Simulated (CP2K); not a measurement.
# AuPH3Cl (SMILES [PH3]->[Au][Cl]): GFN0-xTB

What is the energy change on altering one bond length of AuPH3Cl at GFN0-xTB? 

The calculation is run with CP2K 2026.2.

6 further runs of the same task are left out: 1 that didn't finish, 5 set aside as unsound or not needed.

### 1 The structure to begin with

AuPH3Cl has 6 atoms, charge 0, and is taken as a singlet. SMILES: `[PH3]->[Au][Cl]`. Geometry: a GFN2-xTB relaxation, a rough one for these elements and not checked as a minimum.

Bond lengths: Au1–P2 2.254 Å, Au1–Cl6 2.250 Å, P2–H3 1.376 Å, P2–H4 1.376 Å, P2–H5 1.376 Å. Angles: P2–Au1–Cl6 179.8°, Au1–P2–H3 120.3°, Au1–P2–H4 120.3°, Au1–P2–H5 121.2°, H3–P2–H4 96.4°, H3–P2–H5 96.4°, H4–P2–H5 96.4°.

### 2 A single-point energy at GFN0-xTB

File job.inp:

```
&GLOBAL
   PROJECT job
   RUN_TYPE ENERGY
   PRINT_LEVEL MEDIUM
&END GLOBAL

&FORCE_EVAL
   METHOD Quickstep
   &DFT
      &QS
         METHOD XTB
         EPS_DEFAULT 1.0E-10
         &XTB
            GFN_TYPE 0
            CHECK_ATOMIC_CHARGES F
         &END XTB
      &END QS
      &POISSON
         PERIODIC NONE
         POISSON_SOLVER ANALYTIC
      &END POISSON
      # SCF settings
      &SCF
         SCF_GUESS ATOMIC
         EPS_SCF 1.0E-06
         MAX_SCF 150
         ADDED_MOS 2
         &DIAGONALIZATION
            ALGORITHM STANDARD
         &END DIAGONALIZATION
         &MIXING
            METHOD DIRECT_P_MIXING
            ALPHA 0.4
         &END MIXING
         &SMEAR ON
            METHOD FERMI_DIRAC
            ELECTRONIC_TEMPERATURE [K] 300
         &END SMEAR
      &END SCF
      &PRINT
         &MOMENTS
            PERIODIC F
            REFERENCE COM
            MAX_MOMENT 1
         &END MOMENTS
         &MO ON
            ENERGIES T
            OCCUPATION_NUMBERS T
            NDIGITS 6
            &EACH
               QS_SCF 0
            &END EACH
            ADD_LAST NUMERIC
         &END MO
         &HIRSHFELD OFF
         &END HIRSHFELD
      &END PRINT
   &END DFT
   # atoms, cell and kinds
   &SUBSYS
      # box in angstrom
      &CELL
         ABC 13.9 14 17.2
         PERIODIC NONE
      &END CELL
      &COORD
         Au    -0.002730     0.005360    -1.477470
         P      0.003850     0.004680     0.776050
         H      0.771960    -0.903530     1.467820
         H     -1.161320    -0.217190     1.473080
         H      0.399520     1.113720     1.487720
         Cl    -0.011280    -0.003050    -3.727210
      &END COORD
      &TOPOLOGY
         &CENTER_COORDINATES
         &END CENTER_COORDINATES
      &END TOPOLOGY
   &END SUBSYS
&END FORCE_EVAL
```

Run with:

```console
OMP_NUM_THREADS=1 cp2k.psmp -i job.inp > job.out 2>&1
```

The program printed:

```text
CP2K| version string:                                       CP2K version 2026.2
[...]
 GLOBAL| Method name                                                        CP2K
[...]
 GLOBAL| Run type                                                         ENERGY
[...]
                             - Atoms:                                          6
[...]
                             - Spherical basis functions:                     33
[...]
 Number of electrons:                                                         26
[...]
  Fermi energy:                                                -0.23672885481852
[...]
 TB_DIPOLE| Moment [Debye]          0.04182145       0.03399067      11.09924465
 TB_DIPOLE| Derivative [a.u.]       0.00000000       0.00000000       0.00000000
[...]
 ENERGY| Total FORCE_EVAL ( QS ) energy [hartree]            -13.322766694527711
[...]
```

It took 0.26 s on 1 thread of Arm Neoverse V1, shared host.

### 3 The distorted shape

File molecule.inp:

```
&GLOBAL
  PROJECT_NAME molecule
  RUN_TYPE ENERGY
  PRINT_LEVEL MEDIUM
&END
&FORCE_EVAL
  METHOD Quickstep
  &DFT
    CHARGE 0
    MULTIPLICITY 1
    ! Quickstep
    &QS
      METHOD XTB
      EPS_DEFAULT 1.0E-10
      &XTB
        GFN_TYPE 0
        CHECK_ATOMIC_CHARGES F
      &END
    &END
    ! isolated system
    &POISSON
      PERIODIC NONE
      POISSON_SOLVER ANALYTIC
    &END
    &SCF
      SCF_GUESS ATOMIC
      EPS_SCF 1.0E-06
      MAX_SCF 150
      ADDED_MOS 2
      &DIAGONALIZATION
        ALGORITHM STANDARD
      &END
      &MIXING
        METHOD DIRECT_P_MIXING
        ALPHA 0.4
      &END
      &SMEAR ON
        METHOD FERMI_DIRAC
        ELECTRONIC_TEMPERATURE [K] 300
      &END
    &END
    ! extra output
    &PRINT
      &MOMENTS
        PERIODIC F
        REFERENCE COM
        MAX_MOMENT 1
      &END
      &MO ON
        ENERGIES T
        OCCUPATION_NUMBERS T
        NDIGITS 6
        &EACH
          QS_SCF 0
        &END
        ADD_LAST NUMERIC
      &END
      &HIRSHFELD OFF
      &END
    &END
  &END
  &SUBSYS
    ! vacuum box
    &CELL
      ABC [angstrom] 13.9 14 17.7
      PERIODIC NONE
    &END
    &COORD
      Au    -0.004046     0.005496    -1.928138
      P      0.003850     0.004680     0.776050
      H      0.771960    -0.903530     1.467820
      H     -1.161320    -0.217190     1.473080
      H      0.399520     1.113720     1.487720
      Cl    -0.012596    -0.002914    -4.177878
    &END
    &TOPOLOGY
      &CENTER_COORDINATES
      &END
    &END
  &END
&END
```

Run with:

```console
OMP_NUM_THREADS=1 cp2k.psmp molecule.inp > molecule.out
```

The program printed:

```text
CP2K| version string:                                       CP2K version 2026.2
[...]
 GLOBAL| Method name                                                        CP2K
[...]
 GLOBAL| Run type                                                         ENERGY
[...]
                             - Atoms:                                          6
[...]
                             - Spherical basis functions:                     33
[...]
 Number of electrons:                                                         26
[...]
  Fermi energy:                                                -0.26853882006104
[...]
 TB_DIPOLE| Moment [Debye]          0.03847529       0.03040589      10.32391590
 TB_DIPOLE| Derivative [a.u.]       0.00000000       0.00000000       0.00000000
[...]
 ENERGY| Total FORCE_EVAL ( QS ) energy [hartree]            -13.299650438272902
[...]
```

Run time: 0.26 s. Hardware: 1 thread of Arm Neoverse V1, shared host.

### 4 Summary of results

Level: GFN0-xTB.

```
                                                          quantity         value
                                         first shape: total energy  -13.32277 Eh
            first shape: dipole moment (from atomic charges alone)       11.10 D
                                          first shape: HOMO energy     -11.47 eV
                                          first shape: LUMO energy      -5.53 eV
                                        first shape: HOMO–LUMO gap       5.94 eV
                                    first shape: dispersion energy  -3.80 kJ/mol
                                     distorted shape: total energy  -13.29965 Eh
        distorted shape: dipole moment (from atomic charges alone)       10.32 D
                                      distorted shape: HOMO energy     -11.50 eV
                                      distorted shape: LUMO energy      -6.41 eV
                                    distorted shape: HOMO–LUMO gap       5.09 eV
                                distorted shape: dispersion energy  -3.59 kJ/mol
energy change with the Au1–P2 bond stretched from 2.254 to 2.704 Å      0.629 eV
```

**Reading.** With the Au1–P2 bond stretched from 2.254 to 2.704 Å the energy rises by 0.63 eV (14.5 kcal/mol). The first shape isn't relaxed at this level, so the change isn't measured from a minimum. The dipole (first shape) comes from point charges on the atoms alone, without atomic dipoles, so it is partial. The dipole (distorted shape) comes from point charges on the atoms alone, without atomic dipoles, so it is partial.
